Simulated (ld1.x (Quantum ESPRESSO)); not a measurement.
# Zinc: generating and testing a PAW potential

Task: generate the file, and judge it by its errors in other configurations, its logarithmic derivatives, its ghosts and its cutoff.

The numbers are computed with ld1.x (Quantum ESPRESSO) 7.5 (PBE, scalar-relativistic, spin-unpolarised reference atom).

## (1) Starting point

Typed settings, in words:

```
element                 : zinc (Zn, Z = 30)
type                    : PAW
frozen core             : [Ne]
valence charge          : 20
reference configuration : 3s2 3p6 3d10 4s2 4p0
partial waves           : 3s (bound): rcut 1.05, rcutus 1.35 bohr; 4s (bound): rcut 1.05, rcutus 1.35 bohr; 3p (bound): rcut 1.00, rcutus 1.20 bohr; 4p (bound, empty): rcut 1.00, rcutus 1.20 bohr; 3d (bound): rcut 0.95, rcutus 1.25 bohr; 3d channel at 0.2 Ry: rcut 0.95, rcutus 1.25 bohr
local potential         : all-electron potential smoothed inside 1.25 bohr (lloc = -2)
core correction         : Bessel-smoothed model core, default radius (core density twice the valence density)
augmentation charge     : PSQ, radius 0.75 bohr
```

An earlier all-electron run gives the scale for the radii.

All-electron outer shells of the reference configuration (PBE, scalar-relativistic, ld1.x):

```csv
shell,level (eV),outermost node (bohr),outermost maximum (bohr)
2s,-1158.33,0.07,0.19
2p,-1004.03,–,0.15
3s,-129.23,0.28,0.59
3p,-83.40,0.25,0.59
3d,-10.14,–,0.57
4s,-5.98,0.85,2.09
4p,-1.12,0.92,3.08
```

## (2) Generation

Zn.in

```
 &input
   title='Zn', zed=30., rel=1, dft='PBE', iswitch=3,
   config='[Ar] 3d10 4s2 4p0',
   nld=3, rlderiv=1.50, eminld=-11.0, emaxld=5.0, deld=0.04
 /
 &inputp
   pseudotype=3, lpaw=.true., tm=.true., lloc=-2, rcloc=1.25,
   nlcc=.true., new_core_ps=.true.,
   which_augfun='PSQ', rmatch_augfun=0.75,
   file_pseudopw='Zn.UPF', file_wfcaegen='ae.wfc', file_wfcncgen='nc.wfc', file_beta='beta', file_chi='chi', file_wfcusgen='us.wfc'
 /
6
3S  1  0   2.00   0.00  1.05  1.35  0.0
4S  2  0   2.00   0.00  1.05  1.35  0.0
3P  2  1   6.00   0.00  1.00  1.20  0.0
4P  3  1   0.00   0.00  1.00  1.20  0.0
3D  3  2  10.00   0.00  0.95  1.25  0.0
3D  3  2   0.00   0.20  0.95  1.25  0.0
 &test
   configts(1)='3s2 3p6 3d10 4s2 4p0'
 /
```

The run is started by

```bash
$ ld1.x < Zn.in > Zn.out
```

Output in Zn.out (without the banner and most projector matrices):

```text
     Program LD1 v.7.5
     --------------------------- All-electron run ----------------------------

     Zn
     scalar relativistic calculation

     atomic number is 30.00
     dft =PBE   lsd =0 sic =0 latt =0  beta=0.20 tr2=1.0E-14
     Exchange-correlation= PBE
                           (   1   4   3   4   0   0   0)
     mesh =1201 r(mesh) =  99.36527 a.u. xmin = -7.00 dx = 0.01250
     1 Ry =  13.60569312 eV, c = 137.03599908

     n l     nl                  e(Ry)          e(Ha)          e(eV)
     1 0     1S 1( 2.00)      -700.1289      -350.0645     -9525.7391
     2 0     2S 1( 2.00)       -85.1358       -42.5679     -1158.3320
     2 1     2P 1( 6.00)       -73.7947       -36.8974     -1004.0284
     3 0     3S 1( 2.00)        -9.4984        -4.7492      -129.2320
     3 1     3P 1( 6.00)        -6.1299        -3.0650       -83.4022
     3 2     3D 1(10.00)        -0.7453        -0.3726       -10.1401
     4 0     4S 1( 2.00)        -0.4394        -0.2197        -5.9784
     4 1     4P 1( 0.00)        -0.0820        -0.0410        -1.1157

     final scf error:  2.0E-15 reached in  27 iterations

     Etot =   -3592.040867 Ry,   -1796.020433 Ha,  -48872.205716 eV

     Ekin =    3649.231452 Ry,    1824.615726 Ha,   49650.323265 eV
     Encl =   -8655.752198 Ry,   -4327.876099 Ha, -117767.508157 eV
     Eh   =    1557.506062 Ry,     778.753031 Ha,   21190.949512 eV
     Exc  =    -143.026182 Ry,     -71.513091 Ha,   -1945.970336 eV

     normalization and overlap integrals

     s(1S/1S) =  1.000000  <r> =   0.0503  <r2> =    0.0034  r(max) =   0.0329
     s(2S/2S) =  1.000000  <r> =   0.2262  <r2> =    0.0604  r(max) =   0.1894
     s(2P/2P) =  1.000000  <r> =   0.1983  <r2> =    0.0482  r(max) =   0.1513
     s(3S/3S) =  1.000000  <r> =   0.6810  <r2> =    0.5360  r(max) =   0.5908
     s(3P/3P) =  1.000000  <r> =   0.7133  <r2> =    0.6015  r(max) =   0.5908
     s(3D/3D) =  1.000000  <r> =   0.9115  <r2> =    1.1324  r(max) =   0.5691
     s(4S/4S) =  1.000000  <r> =   2.6547  <r2> =    8.2934  r(max) =   2.0882
     s(4P/4P) =  1.000000  <r> =   4.3426  <r2> =   23.2889  r(max) =   3.0765

     ------------------------ End of All-electron run ------------------------

     --------------------- Generating PAW atomic setup --------------------

      Generating local potential from pseudized AE potential:
      Matching radius rcloc =   1.2500
      Enforcing V''(0)=0 (lloc=-2)

      Local pseudo, rcloc= 1.251 Estimated cut-off energy=    20.50 Ry

      Computing core charge for nlcc:

       r > 0.31 : true rho core
      Core charge pseudized with two Bessel functions
      Integrated core pseudo-charge :   7.67
      Wfc-us  3S rcutus= 1.348  Estimated cut-off energy=    30.99 Ry
      Wfc-us  4S rcutus= 1.348  Estimated cut-off energy=    63.96 Ry
      Wfc-us  3P rcutus= 1.190  Estimated cut-off energy=    59.58 Ry
      Wfc-us  4P rcutus= 1.190  Estimated cut-off energy=   111.30 Ry
      Wfc-us  3D rcutus= 1.251  Estimated cut-off energy=    74.25 Ry
      Wfc-us  3D rcutus= 1.251  Estimated cut-off energy=    85.24 Ry

     Required augmentation: PSQ   radius:    0.750000

     Q pseudized with Bessel functions
     Expected ecutrho=     669.0724 due to l1=  2   l2=  2

     Estimated PAW energy = -549.860730 Ryd

     The PAW screened D coefficients
    -5.92342     0.07973     0.00000     0.00000     0.00000     0.00000
     0.07973    -0.83035     0.00000     0.00000     0.00000     0.00000
     0.00000     0.00000    -7.11651    -1.10569     0.00000     0.00000
     0.00000     0.00000    -1.10569    -0.52984     0.00000     0.00000
     0.00000     0.00000     0.00000     0.00000    -3.21208    -1.78071
     0.00000     0.00000     0.00000     0.00000    -1.78071    -0.97822

     The PAW descreened D coefficients (US)
    -4.76095    -2.44097     0.00000     0.00000     0.00000     0.00000
    -2.44097    -3.13571     0.00000     0.00000     0.00000     0.00000
     0.00000     0.00000    -4.50799    -1.43752     0.00000     0.00000
     0.00000     0.00000    -1.43752    -0.76881     0.00000     0.00000
     0.00000     0.00000     0.00000     0.00000     0.40811     0.44103
     0.00000     0.00000     0.00000     0.00000     0.44103     0.38610

     ------------------- End of pseudopotential generation -------------------

     [... the all-electron block is printed once more ...]


     Computing logarithmic derivative in   1.49941
     Computing logarithmic derivative in   1.49941
     Computing the partial wave expansion
     R is outside the sphere for l=    0 j= 0.00
     R is outside the sphere for l=    0 j= 0.00
     R is outside the sphere for l=    1 j= 0.00
     R is outside the sphere for l=    1 j= 0.00
     R is outside the sphere for l=    2 j= 0.00
     R is outside the sphere for l=    2 j= 0.00

     ---------------------- Testing the pseudopotential ----------------------

     Zn
     scalar relativistic calculation

     atomic number is 30.00   valence charge is 20.00
     dft = SLA  PW   PBX  PBC   lsd =0 sic =0 latt =0  beta=0.20 tr2=1.0E-14
     mesh =1201 r(mesh) =  99.36527 xmin = -7.00 dx = 0.01250

     n l     nl             e AE (Ry)        e PS (Ry)    De AE-PS (Ry)
     1 0     3S   1( 2.00)       -9.49837       -9.49833       -0.00004
     2 1     3P   1( 6.00)       -6.12995       -6.12991       -0.00004
     3 2     3D   1(10.00)       -0.74529       -0.74526       -0.00003
     2 0     4S   1( 2.00)       -0.43941       -0.43940       -0.00001
     3 1     4P   1( 0.00)       -0.08200       -0.08200       -0.00001

     eps = 1.1E-15  iter =  6

     Etot =   -3592.040867 Ry,   -1796.020433 Ha,  -48872.205716 eV
     Etotps =  -549.860751 Ry,    -274.930375 Ha,   -7481.236636 eV

     Ekin =     502.494436 Ry,     251.247218 Ha,    6836.785096 eV
     Encl =   -1311.984556 Ry,    -655.992278 Ha,  -17850.459250 eV
     Ehrt =     402.655704 Ry,     201.327852 Ha,    5478.409937 eV
     Ecxc =    -143.026335 Ry,     -71.513167 Ha,   -1945.972419 eV
     (Ecc =     -48.502095 Ry,     -24.251048 Ha,    -659.904626 eV)

     ---------------------- End of pseudopotential test ----------------------
```

Wall time 0.78 s (1 thread of Neoverse-V2, shared host). This counts the later configuration tests of the new file too.

All-electron and pseudo partial waves u(r) = r·R(r), from the program's wave files:

```tsv
r (bohr)	3d AE	3d PS	4p AE	4p PS
0.068	0.0509	0.0017	0.0696	-0.0142
0.135	0.2258	0.0129	0.0899	-0.0534
0.202	0.4517	0.0414	0.0431	-0.1101
0.270	0.6649	0.0929	-0.0273	-0.1747
0.338	0.8309	0.1682	-0.0902	-0.2345
0.405	0.9426	0.2626	-0.1327	-0.2782
0.473	1.0080	0.3721	-0.1541	-0.2997
0.540	1.0341	0.4844	-0.1566	-0.2958
0.608	1.0316	0.5927	-0.1443	-0.2681
0.675	1.0096	0.6843	-0.1220	-0.2225
0.742	0.9748	0.7536	-0.0929	-0.1663
0.810	0.9317	0.7970	-0.0592	-0.1059
0.878	0.8843	0.8127	-0.0233	-0.0483
0.945	0.8360	0.8040	0.0127	0.0020
1.013	0.7869	0.7765	0.0490	0.0459
1.080	0.7396	0.7377	0.0838	0.0834
1.148	0.6933	0.6934	0.1178	0.1178
1.215	0.6498	0.6498	0.1497	0.1497
1.283	0.6079	0.6079	0.1803	0.1803
1.350	0.5690	0.5690	0.2087	0.2087
1.418	0.5320	0.5320	0.2356	0.2356
1.485	0.4978	0.4978	0.2603	0.2603
1.553	0.4654	0.4654	0.2836	0.2836
1.620	0.4355	0.4355	0.3048	0.3048
1.688	0.4073	0.4073	0.3248	0.3248
1.755	0.3813	0.3813	0.3429	0.3429
```

## (3) Configuration tests

Zn.test.in

```
 &input
   title='Zn', zed=30., rel=1, dft='PBE', iswitch=2,
   config='[Ar] 3d10 4s2 4p0'
 /
 &test
   file_pseudo='Zn.UPF', nconf=8,
   configts(1)='3s2 3p6 3d10 4s2 4p0',
   configts(2)='3s2 3p6 3d10 4s1 4p0',
   configts(3)='3s2 3p6 3d10 4s0 4p0',
   configts(4)='3s2 3p6 3d9 4s0 4p0',
   configts(5)='3s2 3p6 3d10 4s1 4p1',
   configts(6)='3s1 3p6 3d10 4s2 4p0',
   configts(7)='3s2 3p6 3d10 4s0 4p1',
   configts(8)='3s2 3p5 3d10 4s2 4p0'
 /
```

The run is started by

```bash
$ ld1.x < Zn.test.in > Zn.test.out
```

Zn.test.out, the pseudopotential blocks:

```text
     ---------------------- Testing the pseudopotential ----------------------

     Zn
     scalar relativistic calculation

     atomic number is 30.00   valence charge is 20.00
     dft =SLA  PW   PBX  PBC   lsd =0 sic =0 latt =0  beta=0.20 tr2=1.0E-14
     mesh =1201 r(mesh) =  99.36527 xmin = -7.00 dx = 0.01250

     n l     nl             e AE (Ry)        e PS (Ry)    De AE-PS (Ry)
     1 0     3S   1( 2.00)       -9.49837       -9.49833       -0.00004
     2 1     3P   1( 6.00)       -6.12995       -6.12991       -0.00004
     3 2     3D   1(10.00)       -0.74529       -0.74526       -0.00003
     2 0     4S   1( 2.00)       -0.43941       -0.43940       -0.00001
     3 1     4P   1( 0.00)       -0.08200       -0.08200       -0.00001

     eps = 1.1E-15  iter =  6

     Etot =   -3592.040867 Ry,   -1796.020433 Ha,  -48872.205716 eV
     Etotps =  -549.860751 Ry,    -274.930375 Ha,   -7481.236636 eV

     Ekin =     502.494436 Ry,     251.247218 Ha,    6836.785096 eV
     Encl =   -1311.984556 Ry,    -655.992278 Ha,  -17850.459251 eV
     Ehrt =     402.655704 Ry,     201.327852 Ha,    5478.409937 eV
     Ecxc =    -143.026335 Ry,     -71.513167 Ha,   -1945.972419 eV
     (Ecc =     -48.502095 Ry,     -24.251048 Ha,    -659.904626 eV)

     ---------------------- End of pseudopotential test ----------------------
```

7 tests gave no usable energy difference (3s2 3p6 3d10 4s1 4p0; 3s2 3p6 3d10 4s0 4p0; 3s2 3p6 3d9 4s0 4p0; 3s2 3p6 3d10 4s1 4p1; others); the test run stopped with "negative rho".

## (4) Scattering by logarithmic derivatives

Taken from the files of the generation run. The phase is arctan(r·u′/u) with u = r·R, unwrapped, with energies in Ry. A pole is an energy at which the radial function vanishes at the test radius. The pseudo phase is shifted by a multiple of π to meet the all-electron one at the reference energy. Levels narrower than the energy grid can be missing from the poles. The last column is the largest difference on the grid between −1 and +1 Ry.

| channel | radius (bohr) | reference (Ry) | poles AE | poles PS | window around the reference with phases within 0.05 rad (Ry) | largest difference near zero (rad) |
| --- | --- | --- | --- | --- | --- | --- |
| s | 1.50 | -0.44 | -9.24 | -9.24 | the whole range | 0.001 |
| p | 1.50 | -0.08 | -5.74 | -5.74 | the whole range | 0.000 |
| d | 1.50 | -0.75 | 0.09 | 0.09 | the whole range | 0.000 |

Phases (rad) along the scan:

```tsv
E (Ry)	s AE	s PS	p AE	p PS
-11.00	1.278	1.278	1.342	1.342
-10.52	1.223	1.222	1.333	1.333
-10.04	1.025	1.024	1.324	1.323
-9.56	-1.188	-1.188	1.312	1.312
-9.08	-1.630	-1.630	1.296	1.296
-8.60	-1.710	-1.710	1.277	1.276
-8.12	-1.746	-1.746	1.248	1.248
-7.64	-1.770	-1.770	1.201	1.201
-7.16	-1.788	-1.789	1.101	1.101
-6.68	-1.805	-1.805	0.713	0.713
-6.20	-1.821	-1.821	-1.156	-1.156
-5.72	-1.836	-1.836	-1.577	-1.577
-5.24	-1.853	-1.853	-1.683	-1.683
-4.76	-1.870	-1.870	-1.736	-1.736
-4.28	-1.890	-1.890	-1.770	-1.770
-3.80	-1.911	-1.912	-1.798	-1.798
-3.32	-1.936	-1.937	-1.822	-1.822
-2.84	-1.965	-1.966	-1.846	-1.846
-2.36	-2.000	-2.000	-1.870	-1.870
-1.88	-2.042	-2.042	-1.896	-1.896
-1.40	-2.094	-2.094	-1.924	-1.924
-0.92	-2.160	-2.160	-1.957	-1.957
-0.44	-2.247	-2.247	-1.996	-1.996
0.04	-2.364	-2.364	-2.042	-2.042
0.52	-2.525	-2.526	-2.100	-2.101
1.00	-2.749	-2.749	-2.175	-2.175
1.48	-3.041	-3.043	-2.274	-2.274
1.96	-3.373	-3.377	-2.408	-2.409
2.44	-3.682	-3.687	-2.595	-2.596
2.92	-3.925	-3.930	-2.851	-2.853
3.40	-4.103	-4.108	-3.172	-3.175
3.88	-4.231	-4.236	-3.507	-3.512
4.36	-4.325	-4.330	-3.794	-3.798
4.84	-4.397	-4.402	-4.008	-4.013
```

## (5) Plane-wave convergence, by spherical Bessel functions

This step uses the generator's waves and projectors in a separate script. Basis: spherical Bessel functions vanishing at 20 bohr, q² up to the cutoff; potential fixed at the reference.

All-electron valence levels (Ry): 3s -9.4984, 4s -0.4394, 3p -6.1300, 4p -0.0820, 3d -0.7453. The lowest levels of each channel (Ry) by cutoff; the last column sums, over occupied levels, occupation times the distance from the level at 400 Ry. A positive value at high cutoff is not a bound level.

```tsv
cutoff (Ry)	s #1	s #2	p #1	p #2	d #1	f #1	Σ f·Δε (mRy)
8	-8.6692	-0.2530	-2.7947	-0.0115	0.0655	0.1145	30151.3
21	-9.4642	-0.3430	-5.5919	-0.0490	0.0640	0.1145	11583.5
40	-9.4975	-0.4172	-6.0944	-0.0632	-0.5743	0.1145	1971.2
70	-9.4983	-0.4389	-6.1288	-0.0765	-0.7442	0.1145	20.2
100	-9.4984	-0.4394	-6.1298	-0.0818	-0.7449	0.1145	5.9
110	-9.4984	-0.4394	-6.1299	-0.0818	-0.7452	0.1145	3.0
160	-9.4984	-0.4395	-6.1300	-0.0820	-0.7453	0.1145	0.7
200	-9.4984	-0.4395	-6.1300	-0.0820	-0.7453	0.1145	0.3
400	-9.4984	-0.4395	-6.1300	-0.0820	-0.7454	0.1145	0.0
```

The sum stays within 10 mRy from 100 Ry and within 1 mRy from 160 Ry. The sum leaves out empty levels, which can need more. Ghost test: no level below the all-electron spectrum of its channel (s, p, d, f tested).

## (6) Outcome

```
                                                quantity                        value
               cutoffs for 10 and 1 mRy, occupied levels            100 Ry and 160 Ry
                                            bound ghosts                   none found
                                     configuration tests  no usable energy difference
largest phase difference near zero energy, channels read                    0.001 rad
         lowest eigenvalue of the overlap (Bessel basis)                    0.089 (s)
               density cutoff estimated by the generator                       669 Ry
```

In words: The test run broke off, so later configurations gave nothing; no test gave an energy difference. It counts as hard, with 100 Ry needed at the looser tolerance. No bound ghost shows below the valence levels. Near zero energy the phases of the channels with partial waves agree within 0.001 rad. These are tests on the free atom; a crystal test is still owed.
